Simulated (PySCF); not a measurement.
**o-toluidine (C7H9N): runs on many settings**

Aim: see how o-toluidine (C7H9N) (`Cc1ccccc1N`) answers to the choice of functional, basis, grid and SCF options, and what happens with inputs that are wrong on purpose.

The runs use PySCF 2.14.0, with density-fitted response routines of our own; the level of theory stands in each step. All values are computed, except where a source is named. Atoms are numbered from 0 throughout.

## 1. The starting structure

17 atoms, charge 0, multiplicity 1; geometry from: GFN2-xTB.

Bonds of the start (Å): C0–C1 1.50, C1–C2 1.38, C2–C3 1.38, C3–C4 1.38, C4–C5 1.38, C5–C6 1.39, C6–N7 1.39, C6–C1 1.40, C0–H8 1.09, C0–H9 1.09, C0–H10 1.09, C2–H11 1.08, C3–H12 1.08, C4–H13 1.08, C5–H14 1.08, N7–H15 1.01, N7–H16 1.01.

## 2. Spin-spin couplings: BHandHLYP/6-31++G**

The job: settings as JSON, then the geometry in Å.

```
{"job": {"kind": "j", "xc": "BHandHLYP", "basis": "6-31++G**"}, "charge": 0, "multiplicity": 1}
C     -1.901715    -0.947221    -0.207897
C     -0.472311    -0.509822    -0.067470
C      0.559916    -1.431818    -0.102880
C      1.882712    -1.044433     0.032092
C      2.184479     0.293631     0.210162
C      1.170494     1.230683     0.244872
C     -0.162054     0.847752     0.105185
N     -1.168168     1.794463     0.211607
H     -2.487661    -0.623424     0.652192
H     -1.962497    -2.030052    -0.279792
H     -2.353489    -0.522943    -1.107028
H      0.322770    -2.478123    -0.236998
H      2.669867    -1.782415    -0.000396
H      3.211358     0.611163     0.317858
H      1.402610     2.277923     0.383463
H     -2.032706     1.576694    -0.256300
H     -0.870604     2.749971     0.091419
```

Method: BHandHLYP/6-31++G** indirect spin-spin coupling, non-relativistic, gas phase.

Command:

```
OMP_NUM_THREADS=1 python probes_run.py task.json out
```

One launch serves the whole session: the jobs run in the order shown.

The log of the run:

```text
coarse grid: 14248 points
cycle   1  E = -326.7336089145  dE =  1.698e+00  |g| = 3.866e-01  |ddm| = 2.333e+01
cycle   2  E = -326.7622470976  dE = -2.864e-02  |g| = 2.635e-01  |ddm| = 6.905e+00
cycle   3  E = -326.7795197180  dE = -1.727e-02  |g| = 6.247e-02  |ddm| = 2.922e+00
cycle   4  E = -326.7802478870  dE = -7.282e-04  |g| = 3.791e-02  |ddm| = 4.349e-01
cycle   5  E = -326.7806395629  dE = -3.917e-04  |g| = 3.144e-03  |ddm| = 2.754e-01
cycle   6  E = -326.7806423608  dE = -2.798e-06  |g| = 1.234e-03  |ddm| = 3.513e-02
final grid: 137800 points
cycle   7  E = -326.7394125920  dE = -1.729e-05  |g| = 3.352e-03  |ddm| = 2.826e-01
cycle   8  E = -326.7394133767  dE = -7.848e-07  |g| = 3.092e-03  |ddm| = 7.453e-02
cycle   9  E = -326.7394156147  dE = -2.238e-06  |g| = 3.630e-04  |ddm| = 2.296e-02
cycle  10  E = -326.7394156444  dE = -2.976e-08  |g| = 1.801e-04  |ddm| = 3.606e-03
cycle  11  E = -326.7394156537  dE = -9.235e-09  |g| = 3.664e-05  |ddm| = 2.508e-03
cycle  12  E = -326.7394156540  dE = -3.361e-10  |g| = 1.101e-05  |ddm| = 3.829e-04
converged SCF energy = -326.7394156540

Indirect spin-spin couplings (Hz)
  i      j    bonds     total        FC       PSO       DSO        SD
  0 C    1 C    1     59.713    60.330    -0.865     0.248         -
  0 C    2 C    2     -0.965    -0.705    -0.256    -0.003         -
  0 C    3 C    3      4.434     4.450     0.053    -0.069         -
  0 C    4 C    4     -1.989    -1.938     0.015    -0.066         -
  0 C    5 C    3      2.930     2.921     0.081    -0.071         -
  0 C    6 C    2     -1.794    -1.623    -0.189     0.018         -
  0 C    7 N    3     -0.648    -0.664     0.024    -0.010     0.002
  0 C    8 H    1    151.094   149.432     0.948     0.714         -
  0 C    9 H    1    153.919   152.299     0.927     0.693         -
  0 C   10 H    1    147.866   146.102     1.043     0.721         -
  0 C   11 H    3      4.956     4.982    -0.086     0.061         -
  0 C   12 H    4     -0.205    -0.125     0.220    -0.300         -
  0 C   13 H    5      0.688     0.800     0.212    -0.325         -
  0 C   14 H    4      0.704     0.810     0.228    -0.335         -
  1 C    2 C    1     98.824   104.727    -6.185     0.281         -
  1 C    3 C    2     -5.815    -5.667    -0.153     0.005         -
  1 C    4 C    3     10.641    10.358     0.266     0.016         -
  1 C    5 C    2     -3.679    -3.797     0.097     0.021         -
  1 C    6 C    1     95.511   100.924    -5.749     0.336         -
  1 C    7 N    2     -2.257    -2.178     0.261    -0.003    -0.337
  1 C    8 H    2     -9.933    -9.964     0.022     0.009         -
  1 C    9 H    2     -5.667    -5.467    -0.176    -0.024         -
  1 C   10 H    2    -10.294   -10.348     0.051     0.003         -
  1 C   11 H    2     -4.125    -2.859    -1.067    -0.200         -
  1 C   12 H    3      8.272     8.556     0.165    -0.449         -
  1 C   13 H    4     -4.305    -4.138     0.226    -0.393         -
  1 C   14 H    3      5.982     6.180     0.249    -0.447         -
  1 C   15 H    3      2.430     2.675    -0.363     0.118         -
  1 C   16 H    3      5.386     5.751     0.182    -0.546         -
  2 C    3 C    1     95.424   101.113    -5.927     0.238         -
  2 C    4 C    2     -5.135    -5.101    -0.026    -0.008         -
  2 C    5 C    3      9.878     9.629     0.238     0.011         -
  2 C    6 C    2     -2.913    -2.929    -0.014     0.030         -
  2 C    7 N    3      0.355     0.201    -0.071     0.032     0.193
  2 C    8 H    3      6.608     6.781     0.117    -0.290         -
  2 C    9 H    3      5.472     5.646    -0.352     0.178         -
  2 C   10 H    3      6.532     6.705     0.092    -0.265         -
  2 C   11 H    1    169.304   168.253     0.083     0.968         -
  2 C   12 H    2     -3.611    -2.371    -0.916    -0.324         -
  2 C   13 H    3      8.301     8.593     0.206    -0.499         -
  2 C   14 H    4     -3.635    -3.487     0.280    -0.427         -
  2 C   15 H    4     -0.808    -0.721     0.204    -0.291         -
  2 C   16 H    4      0.475     0.620     0.255    -0.400         -
  3 C    4 C    1     94.210    99.958    -5.978     0.231         -
  3 C    5 C    2     -5.776    -5.644    -0.123    -0.009         -
  3 C    6 C    3     10.661    10.311     0.325     0.025         -
  3 C    7 N    4     -1.493    -1.184     0.044     0.029    -0.381
  3 C    8 H    4     -3.189    -3.066     0.158    -0.281         -
  3 C   10 H    4     -3.737    -3.617     0.153    -0.274         -
  3 C   11 H    2     -4.250    -3.032    -0.912    -0.306         -
  3 C   12 H    1    171.246   170.013     0.333     0.899         -
  3 C   13 H    2     -4.300    -3.062    -0.893    -0.346         -
  3 C   14 H    3      7.953     8.266     0.185    -0.498         -
  3 C   15 H    5      0.522     0.705     0.134    -0.316         -
  4 C    5 C    1     98.695   104.501    -6.046     0.240         -
  4 C    6 C    2     -3.458    -3.399    -0.076     0.017         -
  4 C    7 N    3      0.046    -0.107    -0.077     0.032     0.199
  4 C    8 H    5      3.733     3.850     0.128    -0.245         -
  4 C    9 H    5      0.202     0.330     0.129    -0.258         -
  4 C   10 H    5      4.224     4.339     0.129    -0.244         -
  4 C   11 H    3      8.396     8.685     0.209    -0.498         -
  4 C   12 H    2     -3.877    -2.619    -0.909    -0.348         -
  4 C   13 H    1    170.219   169.209     0.121     0.888         -
  4 C   14 H    2     -5.014    -3.740    -0.959    -0.315         -
  4 C   15 H    4      0.292     0.451     0.237    -0.396         -
  4 C   16 H    4     -0.171    -0.093     0.181    -0.259         -
  5 C    6 C    1     96.889   102.315    -5.726     0.301         -
  5 C    7 N    2     -2.244    -1.974     0.100     0.004    -0.375
  5 C    8 H    4     -3.413    -3.327     0.154    -0.240         -
  5 C   10 H    4     -3.829    -3.741     0.154    -0.242         -
  5 C   11 H    4     -3.920    -3.767     0.273    -0.426         -
  5 C   12 H    3      8.292     8.596     0.195    -0.498         -
  5 C   13 H    2     -3.746    -2.512    -0.918    -0.316         -
  5 C   14 H    1    167.601   166.180     0.422     0.999         -
  5 C   15 H    3      6.392     6.660     0.294    -0.562         -
  5 C   16 H    3      2.586     2.928    -0.469     0.127         -
  6 C    7 N    1    -19.418   -21.210     1.735    -0.109     0.166
  6 C    8 H    3      4.879     5.024    -0.214     0.069         -
  6 C    9 H    3      5.231     5.382     0.223    -0.374         -
  6 C   10 H    3      5.069     5.216    -0.187     0.040         -
  6 C   11 H    3      7.764     7.984     0.203    -0.424         -
  6 C   12 H    4     -4.059    -3.925     0.239    -0.374         -
  6 C   13 H    3      8.701     8.945     0.182    -0.427         -
  6 C   14 H    2     -5.013    -3.802    -1.041    -0.171         -
  6 C   15 H    2     -2.171    -1.545    -0.265    -0.361         -
  6 C   16 H    2     -1.743    -0.998    -0.373    -0.371         -
  7 N    8 H    4     -0.379    -0.350     0.025    -0.084     0.030
  7 N    9 H    4     -0.782    -0.828    -0.102     0.137     0.011
  7 N   10 H    4     -1.069    -1.069     0.014    -0.044     0.030
  7 N   11 H    4     -0.909    -0.964    -0.103     0.144     0.014
  7 N   12 H    5      0.537     0.491    -0.078     0.141    -0.016
  7 N   13 H    4     -0.564    -0.593    -0.120     0.133     0.016
  7 N   14 H    3     -1.353    -1.463     0.079    -0.017     0.048
  7 N   15 H    1    -89.223   -86.449    -2.233    -0.336    -0.204
  7 N   16 H    1    -89.297   -86.478    -2.317    -0.320    -0.181
  8 H    9 H    2    -17.725   -17.168     1.935    -2.492         -
  8 H   10 H    2    -20.228   -19.817     1.975    -2.386         -
  8 H   11 H    4     -2.112    -1.776     0.713    -1.049         -
  8 H   12 H    5      0.877     1.270     0.793    -1.186         -
  8 H   13 H    6     -2.023    -1.636     0.747    -1.134         -
  8 H   14 H    5      0.674     1.015     0.709    -1.050         -
  8 H   15 H    5      0.903     0.275    -1.302     1.930         -
  8 H   16 H    5     -0.393     0.051     1.088    -1.532         -
  9 H   10 H    2    -18.177   -17.660     1.921    -2.438         -
  9 H   11 H    4      0.224    -0.418    -1.326     1.968         -
  9 H   13 H    6     -0.498    -0.109     0.763    -1.152         -
  9 H   14 H    5      0.223     0.677     0.946    -1.400         -
  9 H   15 H    5     -0.617    -0.323     0.714    -1.007         -
  9 H   16 H    5     -0.290     0.276     1.273    -1.839         -
 10 H   11 H    4     -2.324    -2.028     0.620    -0.917         -
 10 H   12 H    5      1.030     1.413     0.772    -1.155         -
 10 H   13 H    6     -2.229    -1.844     0.743    -1.129         -
 10 H   14 H    5      0.785     1.134     0.715    -1.064         -
 10 H   15 H    5      0.838    -0.013    -1.911     2.762         -
 11 H   12 H    3      8.488     8.701     0.118    -0.331         -
 11 H   13 H    4     -0.174     0.476     1.206    -1.856         -
 11 H   14 H    5      0.559     1.214     1.207    -1.861         -
 11 H   16 H    5      0.196     0.720     1.089    -1.613         -
 12 H   13 H    3      8.547     8.802     0.206    -0.461         -
 12 H   14 H    4     -0.394     0.260     1.198    -1.852         -
 12 H   15 H    6     -0.753    -0.297     0.867    -1.323         -
 12 H   16 H    6     -0.459    -0.028     0.866    -1.297         -
 13 H   14 H    3      8.885     9.104     0.109    -0.329         -
 13 H   16 H    5     -0.179     0.096     0.602    -0.878         -
 14 H   15 H    4     -0.793    -0.118     1.359    -2.034         -
 14 H   16 H    4      0.385    -0.271    -1.332     1.987         -
 15 H   16 H    2     -5.270    -4.681     4.514    -5.102         -
```

Run time: 45 s. Hardware: 1 thread of Arm Neoverse V1, shared host; peak memory 0.89 GiB.

This basis has no tight s functions, so the Fermi-contact terms are rough.

Beyond four bonds or across contacts, the largest of 1 Hz or more: C4–H10 4.2 Hz, C4–H8 3.7 Hz, H10–H13 -2.2 Hz, H8–H13 -2.0 Hz.

A choice of the couplings up to four bonds, sorted by the number of bonds, with means over like pairs; isotopes 13C, 1H, 15N:

```csv
pair,bonds,J (Hz),Fermi contact (Hz),dihedral (°)
C3–H12,1,171.2,170.0,–
C4–H13,1,170.2,169.2,–
C2–H11,1,169.3,168.3,–
C5–H14,1,167.6,166.2,–
C0–H8,1,151.0,149.3,–
C1–C2,1,98.8,104.7,–
C4–C5,1,98.7,104.5,–
C5–C6,1,96.9,102.3,–
C1–C6,1,95.5,100.9,–
H8–H9,2,-18.7,-18.2,–
C1–H8,2,-8.6,-8.6,–
C1–C3,2,-5.8,-5.7,–
C3–C5,2,-5.8,-5.6,–
H15–H16,2,-5.3,-4.7,–
C2–C4,2,-5.1,-5.1,–
C4–H14,2,-5.0,-3.7,–
C6–H14,2,-5.0,-3.8,–
C3–H13,2,-4.3,-3.1,–
C3–C6,3,10.7,10.3,–
C1–C4,3,10.6,10.4,–
C2–C5,3,9.9,9.6,–
H13–H14,3,8.9,9.1,0
C6–H13,3,8.7,8.9,180
H12–H13,3,8.5,8.8,0
H11–H12,3,8.5,8.7,0
C4–H11,3,8.4,8.7,-180
C2–H13,3,8.3,8.6,180
C1–H13,4,-4.3,-4.1,–
C6–H12,4,-4.1,-3.9,–
C5–H11,4,-3.9,-3.8,–
C2–H14,4,-3.6,-3.5,–
C5–H8,4,-2.4,-2.4,–
C3–H8,4,-2.3,-2.2,–
C0–C4,4,-2.0,-1.9,–
C3–N7,4,-1.5,-1.2,–
H8–H11,4,-1.4,-1.4,–
```

Means hide unlike values in this fixed geometry: C1–H8 from -10.3 to -5.7 Hz. They hold only if the pairs exchange fast.

The spin-dipole term was solved for some atoms only; pairs without it lack that part.

Quadrupole couplings from the field gradients of the same density:

```csv
atom,isotope,eQq/h (MHz),η
N7,14N,-4.782,0.08
```

(Continued in part 2 of 2.)
